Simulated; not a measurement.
# CdBr2: a trial structure relaxed, part 2 of 2

The task: take a trial cell of CdBr2 to zero force and stress.

DFT PBE, scalar-relativistic, plane waves, PAW.

### 4 Final relaxation

The end of the coarse run is made exact in the group found at a tolerance of 0.06 Å and reduced to its primitive cell.

Input file input.yaml:

```yaml
crystal:
  lattice:
    - [0.0, 3.5018737928, 3.5018737928]
    - [3.5018737928, 0.0, 3.5018737928]
    - [3.5018737928, 3.5018737928, 0.0]
  atoms:
    - { symbol: Cd, position: [0.5, 0.5, 0.5] }
    - { symbol: Br, position: [0.25, 0.25, 0.25] }
    - { symbol: Br, position: [0.75, 0.75, 0.75] }
basis:
  ecutwfc: 420
kpoints:
  mp_grid: { grid: [10, 10, 10] }
hamiltonian:
  xc: pbe
scf:
  occupations: { method: gaussian, width: 0.01 }
output:
  forces: true
  stress: true
  eigenvalues: true
relax:
  adjacent_minimum: "off"
  f_tol: 0.01
  max_steps: 80
  cell: { stress_tol: 0.05 }
```

Launch:

```sh
$ dft run input.yaml --threads 1 --pin off --max-ram 2560MiB --backend cpu --events-out ev --progress --plain --runs-dir out
```

What it wrote (excerpt; [...] marks lines left out):

```text
Warning: RAYON_NUM_THREADS=1 ignored (pool sized by the plan → 1); use --threads N
[...]
Pseudopotentials: kind: paw
Pseudopotential: Cd, paw, valence charge 20, recommended cutoff 420 eV (normal), Cd.paw
Pseudopotential: Br, paw, valence charge 7, recommended cutoff 420 eV (normal), Br.paw
Functional definition: PBE
[...]
Crystal: 3 atoms, lattice volume = 85.888 Å³
Basis set: ecut = 420 eV, 1687 PW (Γ), exchange–correlation on 72×72×72 points (8 copies of the dense FFT grid, shifted against one another)
Bands: 21, of which v1, the nominal top of the filled ones, is band 17 counted from 1 (16 counted from 0)
Symmetry: 48 space group operations
Space group: Fm-3m (ITA 225), of the structure as read, at distance tolerance 4.4e-5 Å
k-points: 47 of 1000
[...]
SCF iter   1: F=—  HF=-13822.564048 eV  |F-HF|=—  |Δ(HF+E_count)|=         —  Δρ=1.07e-3  dr2=1.06e-3  ethr=1.77e-3  ⟨swp⟩=6.1  Hψ=4669  notcnv=0
[...]
       -0.005310      -0.000000      -0.000000
       -0.000000      -0.005310      -0.000000
       -0.000000      -0.000000      -0.005310
  P = ⅓ Tr σ = -0.0053 GPa (-0.053 kbar)
--- Band table (eV; the first three rows and the last of 47) ---
  k-point 0: bands = ["-96.6737", "-57.7487", "-57.7487", "-57.7487", "-9.2827", "-8.0232", "-2.7232", "-2.7232", "-2.7232", "-2.5402", "-2.5402", "3.0231", "3.0231", "3.0231", "4.2079", "4.2079", "4.2079", "5.3197", "9.8532", "9.8532", "9.8532"]
[...]
--- Relaxed structure (2 steps of the walk, 2 accepted, 1 SCFs on fresh bases) ---
  F+E_penalty+E_count = -13822.56499288 eV   max|allowed force component| = 2.853e-17 eV/Å   (the final SCF, on the basis selected at the relaxed cell)
  cell:  # Å, volume = 86.1320 Å³
    - [-1.2738430082238976e-35, 3.505189500417423, 3.505189500417423]
    - [3.505189500417423, -1.5286116098686767e-34, 3.505189500417423]
    - [3.505189500417423, 3.505189500417423, -5.095372032895589e-35]
  atoms:
    - { symbol: Cd, position: [0.5, 0.5, 0.5] }
    - { symbol: Br, position: [0.25, 0.25, 0.25] }
    - { symbol: Br, position: [0.75, 0.75, 0.75] }
```

Wall time 6.2 s (1 thread of Intel Xeon 6985P-C at 2.30GHz (Granite Rapids), shared host); peak memory 0.42 GiB.

Step by step:

| step | E - E(step 1) (eV/cell) | largest force component (eV/Å) | pressure (GPa) | volume (Å³) |
| --- | --- | --- | --- | --- |
| 1 | 0.0000 | 0.0000 | 0.11 | 85.89 |
| 2 | 0.0000 | 0.0000 | 0.00 | 86.13 |
| 3 | -0.0001 | 0.0000 | -0.01 | 86.13 |

Step 1 is the start. Step 3 repeats the geometry before it on a plane-wave basis chosen anew for that cell, so its energy need not be comparable with the rows above.

Lengths and angles in the start's conventional setting:

|  | before | after | change |
| --- | --- | --- | --- |
| a (Å) | 7.004 | 7.010 | +0.1 % |
| b (Å) | 7.004 | 7.010 | +0.1 % |
| c (Å) | 7.004 | 7.010 | +0.1 % |
| volume (Å³/atom) | 28.63 | 28.71 | +0.3 % |
| shortest distance (Å) | 3.033 | 3.036 | +0.1 % |
| space group (0.01 Å) | Fm-3m | Fm-3m | same |

Forces and stress were held to the start's 48 operations: a distortion of lower symmetry was not tested.

### 5 Changed: symmetry.detect false, lower_state_search off

Input file input.yaml:

```yaml
crystal:
  lattice:
    - [0.0, 3.5051895004, 3.5051895004]
    - [3.5051895004, 0.0, 3.5051895004]
    - [3.5051895004, 3.5051895004, 0.0]
  atoms:
    - { symbol: Cd, position: [0.5, 0.5, 0.5] }
    - { symbol: Br, position: [0.25, 0.25, 0.25] }
    - { symbol: Br, position: [0.75, 0.75, 0.75] }
  symmetry: { detect: false }
basis:
  ecutwfc: 420
kpoints:
  mp_grid: { grid: [10, 10, 10] }
hamiltonian:
  xc: pbe
scf:
  occupations: { method: gaussian, width: 0.01 }
  lower_state_search: "off"
output:
  forces: true
  eigenvalues: true
  stress: true
```

Launch:

```sh
$ dft run input.yaml --threads 1 --pin off --max-ram 2560MiB --backend cpu --events-out ev --progress --plain --runs-dir out
```

What it wrote (excerpt; [...] marks lines left out):

```text
Warning: RAYON_NUM_THREADS=1 ignored (pool sized by the plan → 1); use --threads N
[...]
[... 4 set-up lines as earlier in the session ...]
[...]
Crystal: 3 atoms, lattice volume = 86.132 Å³
Basis set: ecut = 420 eV, 1687 PW (Γ), exchange–correlation on 72×72×72 points (8 copies of the dense FFT grid, shifted against one another)
Bands: 21, of which v1, the nominal top of the filled ones, is band 17 counted from 1 (16 counted from 0)
Symmetry: 1 space group operations
k-points: 504 of 1000 (time reversal used)
[...]
SCF iter   1: F=—  HF=-13822.564068 eV  |F-HF|=—  |Δ(HF+E_count)|=         —  Δρ=1.07e-3  dr2=1.04e-3  ethr=1.77e-3  ⟨swp⟩=6.1  Hψ=49931  notcnv=0
[...]
SCF iter   6: F=-13822.564993 eV  HF=-13822.564993 eV  |F-HF|=4.75e-9  |Δ(HF+E_count)|=   7.63e-7  Δρ=4.00e-6  dr2=1.34e-8  ethr=2.94e-10  ⟨swp⟩=6.2  Hψ=49924  notcnv=0
[...]
SCF converged after 6 iterations
Free energy (F): -13822.564993 eV
[...]
E sigma→0 (E₀):  -13822.564993 eV
Fermi energy:    5.197966 eV
[...]
--- Forces (eV/Å), atoms counted from 1 ---
  atom   1  Cd     0.00000005     0.00000087     0.00000079
  atom   2  Br    -0.00000000    -0.00000006    -0.00000010
  atom   3  Br    -0.00000002    -0.00000008    -0.00000005
[...]
--- Stress (GPa, compression-positive) ---
       -0.005244       0.000000       0.000000
        0.000000      -0.005244      -0.000000
        0.000000      -0.000000      -0.005244
  P = ⅓ Tr σ = -0.0052 GPa (-0.052 kbar)
--- Band table (eV; the first three rows and the last of 504) ---
  k-point 0: bands = ["-96.6739", "-57.7490", "-57.7490", "-57.7490", "-9.2827", "-8.0233", "-2.7234", "-2.7234", "-2.7234", "-2.5404", "-2.5404", "3.0231", "3.0231", "3.0231", "4.2079", "4.2079", "4.2079", "5.3196", "9.8532", "9.8532", "9.8532"]
[...]
```

Run time: 40 s. Hardware: 1 thread of Intel Xeon 6985P-C at 2.30GHz (Granite Rapids), shared host; peak memory 1 GiB.

```tsv
run	ending	energy change	pressure (GPa)	gap (eV)	force (eV/Å)	cycles	time
step 4	converged	0	0.0	0.24	0.00	-	6.2 s
variant	converged	0.0 meV/atom	0.0	0.24	0.00	6	40 s
```

The changed input (use of symmetry and search for lower states) leaves the energy the same to the digits printed.

### 6 Summary of results

The summary covers parts 1 to 2. Changes of volume or cell count from the first structure of part 1.

| quantity | value |
| --- | --- |
| symmetry at the end (tolerance 0.02 Å) | space group Fm-3m (No. 225) |
| conventional cell | a = 7.010 Å, b = 7.010 Å, c = 7.010 Å, α = 90.00°, β = 90.00°, γ = 90.00° |
| volume | 28.71 Å³/atom |
| energy over the elements | -0.58 eV/atom |
| gap on the mesh | 0.24 eV |

What this shows: The symmetry goes from space group I4/mmm (No. 139) to space group Fm-3m (No. 225), and the volume per atom shrinks by 6.3 % from the first guess. It lies below the elements, which doesn't yet make it stable: competing phases were not computed in this session. No finished test with a distortion of lower symmetry is shown, so the end may be a saddle point.
